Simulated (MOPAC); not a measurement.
# BH3Se (SMILES B[SeH]) at PM3

Aim: the vertical ionisation energy of BH3Se at PM3, from 2 runs. 

The calculation is run with MOPAC 23.2.5.

7 further runs of the same task are left out: 7 set aside as unsound or not needed.

### 1 The molecule

BH3Se has 5 atoms, charge 0, and is taken as a singlet. SMILES: `B[SeH]`. Geometry: optimised at PM3.

Bond lengths: B1–Se2 1.748 Å, B1–H3 1.133 Å, B1–H4 1.141 Å, Se2–H5 1.482 Å. Angles: B1–Se2–H5 103.7°, Se2–B1–H3 131.0°, Se2–B1–H4 117.4°, H3–B1–H4 111.7°.

### 2 Vibrational wavenumbers at PM3

Input file mol.mop:

```
THERMO(200,600,200) FORCE SINGLET PM3 AUX(PRECISION=6) THREADS=1
BH3Se charge 0
B[SeH]
B -0.071440 1 -0.547230 1 0.031659 1
Se 1.002047 1 0.821362 1 -0.144417 1
H -1.199955 1 -0.599864 1 0.122247 1
H 0.402635 1 -1.584543 1 0.065685 1
H 0.086104 1 1.986212 1 -0.153048 1
```

On the command line:

```console
$ mopac mol.mop
```

mol.out (excerpt; [...] marks lines left out):

```text
MOPAC v23.2.5
PM3 CALCULATION RESULTS
[...]
           Empirical Formula: H3 B Se  =     5 atoms
      MOLECULAR POINT GROUP   :   Cs
[...]
 DIPOLE           X         Y         Z       TOTAL
 POINT-CHG.     1.700    -0.083    -0.000     1.702
 HYBRID        -1.113     1.210     0.000     1.644
 SUM            0.587     1.126     0.000     1.270
          GRADIENT NORM =   0.02870
[...]
          ZERO POINT ENERGY      16.675 KCAL/MOL
[...]
 FREQUENCY           523.62         B 1 -- H 3         +30.6% ( 94.8%)      1.2%
[...]
 FREQUENCY           621.10         B 1 -- H 3         +43.5% ( 60.1%)      0.0%
[...]
 FREQUENCY          1042.38         B 1 -- H 4         +53.6% ( 62.4%)      0.4%
[...]
 FREQUENCY          1663.26         Se2 -- H 5         +99.9% ( 99.9%)     99.8%
[...]
 FREQUENCY          2683.32         B 1 -- H 4         +94.6% ( 98.6%)    100.0%
[...]
 FREQUENCY          2731.14         B 1 -- H 3         +95.9% ( 98.0%)     99.8%
[...]
   TEMP. (K)   PARTITION FUNCTION   H.O.F.    ENTHALPY  HEAT CAPACITY ENTROPY
                                   KCAL/MOL   CAL/MOLE    CAL/K/MOL  CAL/K/MOL
 298.00  VIB.     0.1242D+01                   404.9726     4.5677     1.7898
         ROT.     0.6060D+04                   888.2803     2.9808    20.2883
         INT.     0.7527D+04                  1293.2529     7.5485    22.0781
         TRA.     0.8642D+27                  1480.4672     4.9680    39.4928
         TOT.                       23.967    2773.7201    12.5166    61.5710
 200.00  VIB.     0.1050D+01                    85.3136     1.9318     0.5242
         ROT.     0.3332D+04                   596.1613     2.9808    19.0997
[...]
           FORCE CONSTANT IN CARTESIAN COORDINATES (Millidynes/A)
    ATOM   CHEMICAL       X               Y               Z
   NUMBER   SYMBOL  FORCE CONSTANT  FORCE CONSTANT  FORCE CONSTANT
      1       B        4.599693        5.521764        1.402294
      2      Se        2.684662        2.029751        0.242535
      3       H        2.031792        2.471623        0.255748
      4       H        1.253228        3.142162        0.254906
      5       H        0.392215        1.511097        0.106128
[...]
 * JOB ENDED NORMALLY *
[...]
```

Run time: 0.1 s. Hardware: 1 thread of Arm Neoverse N1, shared host.

### 3 The doublet cation: a single-point energy at PM3

Input file bh3se.mop:

```
DISP UHF 1SCF CHARGE=1 PM3 AUX(PRECISION=6) T=10M THREADS=1
BH3Se

B     -0.071440 1    -0.547230 1     0.031659 1
Se     1.002047 1     0.821362 1    -0.144417 1
H     -1.199955 1    -0.599864 1     0.122247 1
H      0.402635 1    -1.584543 1     0.065685 1
H      0.086104 1     1.986212 1    -0.153048 1
```

On the command line:

```console
$ mopac bh3se.mop
```

bh3se.out (excerpt; [...] marks lines left out):

```text
MOPAC v23.2.5
PM3 CALCULATION RESULTS
[...]
           Empirical Formula: H3 B Se  =     5 atoms
      MOLECULAR POINT GROUP   :   Cs
[...]
     SCF FIELD WAS ACHIEVED
[...]
                              SUM =        260.07519 KCAL/MOL = FINAL HEAT OF FORMATION
          TOTAL ENERGY            =       -325.75682 EV
          ELECTRONIC ENERGY       =       -645.78239 EV
          CORE-CORE REPULSION     =        320.02557 EV
          COSMO AREA              =         84.22 SQUARE ANGSTROMS
          COSMO VOLUME            =         67.98 CUBIC ANGSTROMS
          IONIZATION POTENTIAL    =         17.116649 EV
          ALPHA SOMO LUMO (EV)    =        -18.408 -6.885
          BETA  SOMO LUMO (EV)    =        -17.117 -9.908
          NO. OF ALPHA ELECTRONS  =          6
          NO. OF BETA  ELECTRONS  =          5
          MOLECULAR WEIGHT        =         92.7937         POINT GROUP:  Cs
[...]
                             CARTESIAN COORDINATES
   1    B       -0.071440000    -0.547230000     0.031659000
   2   Se        1.002047000     0.821362000    -0.144417000
   3    H       -1.199955000    -0.599864000     0.122247000
   4    H        0.402635000    -1.584543000     0.065685000
   5    H        0.086104000     1.986212000    -0.153048000
           Empirical Formula: H3 B Se  =     5 atoms
      MOLECULAR POINT GROUP   :   Cs
[...]
              NET ATOMIC CHARGES AND DIPOLE CONTRIBUTIONS
  ATOM NO.   TYPE          CHARGE      No. of ELECS.   s-Pop       p-Pop
    1          B          -0.374966        3.3750     1.04560     2.32937
    2         Se           0.835917        5.1641     1.38361     3.78047
    3          H           0.206508        0.7935     0.79349
    4          H           0.161704        0.8383     0.83830
    5          H           0.170837        0.8292     0.82916
 DIPOLE           X         Y         Z       TOTAL
 POINT-CHG.    -0.673     1.047    -0.019     1.245
 HYBRID         0.214     0.137    -0.025     0.255
 SUM           -0.460     1.184    -0.045     1.271
[...]
                    (S**2)  =    0.809076
[...]
 * JOB ENDED NORMALLY *
[...]
```

Run time: 0.04 s. Hardware: 1 thread of Arm Neoverse N1, shared host.

### 4 Outcome

At PM3:

| quantity | value |
| --- | --- |
| run 2, PM3: heat of formation | 24.0 kcal/mol |
| run 2, PM3: lowest harmonic wavenumber | 524 cm⁻¹ |
| run 2, PM3: highest harmonic wavenumber | 2731 cm⁻¹ |
| run 2, PM3: zero-point energy | 69.8 kJ/mol |
| doublet cation: total energy | -11.97134 Eh |
| doublet cation: HOMO energy (over α and β) | -17.12 eV |
| doublet cation: LUMO energy (over α and β) | -9.91 eV |
| doublet cation: heat of formation | 260.1 kcal/mol |
| doublet cation: ⟨S²⟩ | 0.809 |
| vertical ionisation energy (to the doublet cation) | 10.239 eV |

In words: The vertical ionisation energy comes to 10.24 eV (988 kJ/mol). All 9 modes (run 2, PM3) are real, so the shape is a minimum at this level.
